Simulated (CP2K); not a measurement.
# GaH3SO (SMILES [OH][GaH][SH]): PM6

What is the vertical ionisation energy of GaH3SO at PM6? 

Program for the calculation: CP2K 2026.2.

3 further runs of the same task are left out: 1 that didn't finish, 2 set aside as unsound or not needed.

## (1) The system as given

GaH3SO has 6 atoms, charge 0, and is taken as a singlet. As SMILES, `[OH][GaH][SH]`. The coordinates come from a PBE0-D4/def2-TZVP relaxation. This is one conformer, not always the lowest.

Bond lengths: O1–Ga2 1.786 Å, Ga2–S3 2.188 Å, O1–H4 0.959 Å, Ga2–H5 1.554 Å, S3–H6 1.345 Å. Angles: O1–Ga2–S3 112.6°, O1–Ga2–H5 123.1°, S3–Ga2–H5 124.3°, Ga2–O1–H4 114.2°, Ga2–S3–H6 92.3°.

## (2) Energy and gradient at PM6

Contents of run.inp:

```
&FORCE_EVAL
   METHOD QUICKSTEP
   &DFT
      ! Quickstep
      &QS
         METHOD PM6
         EPS_DEFAULT 1.0E-10
         &SE
            &COULOMB
               CUTOFF [angstrom] 50
               RC_RANGE [angstrom] 0
            &END COULOMB
            &EXCHANGE
               CUTOFF [angstrom] 50
               RC_RANGE [angstrom] 0
            &END EXCHANGE
         &END SE
      &END QS
      ! isolated system
      &POISSON
         PERIODIC NONE
         POISSON_SOLVER ANALYTIC
      &END POISSON
      &SCF
         SCF_GUESS ATOMIC
         EPS_SCF 1.0E-06
         MAX_SCF 50
         &OT
            MINIMIZER DIIS
            PRECONDITIONER FULL_ALL
         &END OT
         &OUTER_SCF
            EPS_SCF 1.0E-06
            MAX_SCF 8
         &END OUTER_SCF
      &END SCF
      &PRINT
         &MOMENTS
            PERIODIC F
            REFERENCE COM
            MAX_MOMENT 1
         &END MOMENTS
         &MO_CUBES
            NLUMO 5
            NHOMO -1
            WRITE_CUBE F
         &END MO_CUBES
         &HIRSHFELD OFF
         &END HIRSHFELD
      &END PRINT
   &END DFT
   &SUBSYS
      &CELL
         ABC 15.4 13.6 15.9
         PERIODIC NONE
      &END CELL
      &COORD
         O      6.590050     6.069500     7.666900
         Ga     8.115050     6.952900     7.379300
         S      9.384250     7.044300     9.159300
         H      6.015750     6.017500     6.900300
         H      8.484550     7.582500     6.006900
         H      8.496850     6.349800     9.893100
      &END COORD
   &END SUBSYS
   &PRINT
      &FORCES ON
      &END FORCES
   &END PRINT
&END FORCE_EVAL
&GLOBAL
   PROJECT_NAME run
   RUN_TYPE ENERGY_FORCE
   PRINT_LEVEL MEDIUM
&END GLOBAL
```

On the command line:

```sh
$ OMP_NUM_THREADS=1 cp2k.psmp -i run.inp -o run.out
```

Standard output:

```text
CP2K| version string:                                       CP2K version 2026.2
[...]
 GLOBAL| Method name                                                        CP2K
[...]
 GLOBAL| Run type                                                   ENERGY_FORCE
[...]
                             - Atoms:                                          6
[...]
                             - Spherical basis functions:                     20
[...]
 Number of electrons:                                                         18
[...]
     1 OT DIIS     0.15E+00    0.0     0.33195843       -18.4410048690 -1.84E+01
[...]
    40 OT DIIS     0.15E+00    0.0     0.00000094       -20.8446030553 -2.49E-11
  *** SCF run converged in    40 steps ***
  Core-core repulsion energy [eV]:                            650.06483784456657
  Core Hamiltonian energy [eV]:                              -913.93181075863265
  Two-electron integral energy [eV]:                         -606.68704432140134
  Electronic energy [eV]:                                   -1217.27533291933332
  Total energy [eV]:                                         -567.21049507476675
  Atomic reference energy [eV]:                               564.87390960590596
  Heat of formation [kcal/mol]:                               -53.88294523711963
[...]
 SE_DIPOLE| Moment [Debye]          0.25271158      -0.43791248       1.77550143
 SE_DIPOLE| Derivative [a.u.]       0.00000000       0.00000000       0.00000000
 *** WARNING in qs_scf_post_se.F:140 :: Printing of MO cube files not ***
 *** implemented for Semi-Empirical method.                           ***
 ENERGY| Total FORCE_EVAL ( QS ) energy [hartree]            -20.844603055295391
 FORCES| Atomic forces [hartree/bohr]
 FORCES|   Atom     x               y               z               |f|
 FORCES|      1 -7.86695407E-03 -4.80914365E-03  2.34362693E-03   9.51364368E-03
 FORCES|      2  2.68341855E-02  2.60829695E-02 -3.81093965E-02   5.34108689E-02
 FORCES|      3 -1.46859728E-03 -1.09206740E-03  1.01304645E-03   2.09180599E-03
 FORCES|      4 -8.86060680E-03 -4.31161215E-03 -9.44853205E-04   9.89914641E-03
 FORCES|      5 -9.10959025E-03 -1.17158035E-02  2.19009851E-02   2.64555823E-02
 FORCES|      6  4.71562929E-04 -4.15434278E-03  1.37965913E-02   1.44162015E-02
 FORCES| Sum     2.08166817E-17  3.46944695E-17  1.38777878E-17
 FORCES| Total atomic force                                       4.27742147E-17
[...]
```

Run time: 0.54 s. Hardware: 1 thread of Arm Neoverse V1, shared host.

## (3) The doublet cation, same level

Contents of molecule.inp:

```
&global
  project molecule
  run_type ENERGY_FORCE
  print_level MEDIUM
&end global
&force_eval
  method Quickstep
  &dft
    charge 1
    multiplicity 2
    lsd T
    &qs
      method PM6
      eps_default 1.0E-10
      &se
        &coulomb
          cutoff [angstrom] 50
          rc_range [angstrom] 0
        &end coulomb
        &exchange
          cutoff [angstrom] 50
          rc_range [angstrom] 0
        &end exchange
      &end se
    &end qs
    &poisson
      periodic NONE
      poisson_solver ANALYTIC
    &end poisson
    &scf
      scf_guess ATOMIC
      eps_scf 1.0E-06
      max_scf 40
      &ot ON
        minimizer CG
        preconditioner FULL_ALL
      &end ot
      &outer_scf
        eps_scf 1.0E-06
        max_scf 5
      &end outer_scf
    &end scf
    &print
      &moments
        periodic F
        reference COM
        max_moment 1
      &end moments
      &mo_cubes
        nlumo 3
        nhomo -1
        write_cube F
      &end mo_cubes
      &hirshfeld OFF
      &end hirshfeld
    &end print
  &end dft
  &subsys
    &cell
      abc [angstrom] 15.4 13.6 15.9
      periodic NONE
    &end cell
    &coord
      O      6.590050     6.069500     7.666900
      Ga     8.115050     6.952900     7.379300
      S      9.384250     7.044300     9.159300
      H      6.015750     6.017500     6.900300
      H      8.484550     7.582500     6.006900
      H      8.496850     6.349800     9.893100
    &end coord
  &end subsys
  &print
    &forces ON
    &end forces
  &end print
&end force_eval
```

On the command line:

```sh
$ OMP_NUM_THREADS=1 cp2k.psmp molecule.inp > molecule.out
```

Standard output:

```text
CP2K| version string:                                       CP2K version 2026.2
[...]
 GLOBAL| Method name                                                        CP2K
[...]
 GLOBAL| Run type                                                   ENERGY_FORCE
[...]
                             - Atoms:                                          6
[...]
                             - Spherical basis functions:                     20
[...]
 Number of electrons:                                                          9
[...]
     1 OT CG       0.15E+00    0.0     0.17219898       -18.0330820886 -1.80E+01
[...]
    13 OT CG       0.11E+01    0.0     0.00000055       -20.5011410526 -3.03E-10
  *** SCF run converged in    13 steps ***
  Core-core repulsion energy [eV]:                            650.06483784456657
  Core Hamiltonian energy [eV]:                              -875.07582841387637
  Two-electron integral energy [eV]:                         -665.70685622011945
  Electronic energy [eV]:                                   -1207.92925652393615
  Total energy [eV]:                                         -557.86441867936958
  Atomic reference energy [eV]:                               564.87390960590596
  Heat of formation [kcal/mol]:                               161.64271359557665
[...]
 SE_DIPOLE| Moment [Debye]         -3.20747652      -0.95859110      -2.22522547
 SE_DIPOLE| Derivative [a.u.]       0.00000000       0.00000000       0.00000000
 *** WARNING in qs_scf_post_se.F:140 :: Printing of MO cube files not ***
 *** implemented for Semi-Empirical method.                           ***
 ENERGY| Total FORCE_EVAL ( QS ) energy [hartree]            -20.501141052646247
 FORCES| Atomic forces [hartree/bohr]
 FORCES|   Atom     x               y               z               |f|
 FORCES|      1  1.39312653E-02  2.54862782E-03  1.47151373E-02   2.04232936E-02
 FORCES|      2 -7.16830574E-03  1.67120470E-02 -6.40758183E-02   6.66062130E-02
 FORCES|      3  9.03609181E-03 -3.52898620E-03  2.57507616E-02   2.75173840E-02
 FORCES|      4 -1.51572299E-02 -4.64444380E-03 -1.01117040E-02   1.88031656E-02
 FORCES|      5 -4.72681643E-03 -8.62399719E-03  1.93432157E-02   2.16996801E-02
 FORCES|      6  4.08499500E-03 -2.46324766E-03  1.43784077E-02   1.51490390E-02
 FORCES| Sum     5.20417043E-17  1.31838984E-16  4.16333634E-17
 FORCES| Total atomic force                                       1.47726753E-16
[...]
```

Wall time 1.3 s (1 thread of Arm Neoverse V1, shared host).

## (4) Summary of results

Level: PM6.

```
                                                 quantity           value
                             singlet GaH3SO: total energy    -20.84460 Eh
                            singlet GaH3SO: dipole moment          1.85 D
singlet GaH3SO: heat of formation at this unrelaxed shape  -53.9 kcal/mol
                 singlet GaH3SO: largest force on an atom      2.746 eV/Å
                             doublet cation: total energy    -20.50114 Eh
doublet cation: heat of formation at this unrelaxed shape  161.6 kcal/mol
                 doublet cation: largest force on an atom      3.425 eV/Å
       vertical ionisation energy (to the doublet cation)        9.346 eV
```

In words: The vertical ionisation energy comes to 9.35 eV (216 kcal/mol). The largest force (singlet GaH3SO) is 2.75 eV/Å: the shape isn't a stationary point for this species at this level.
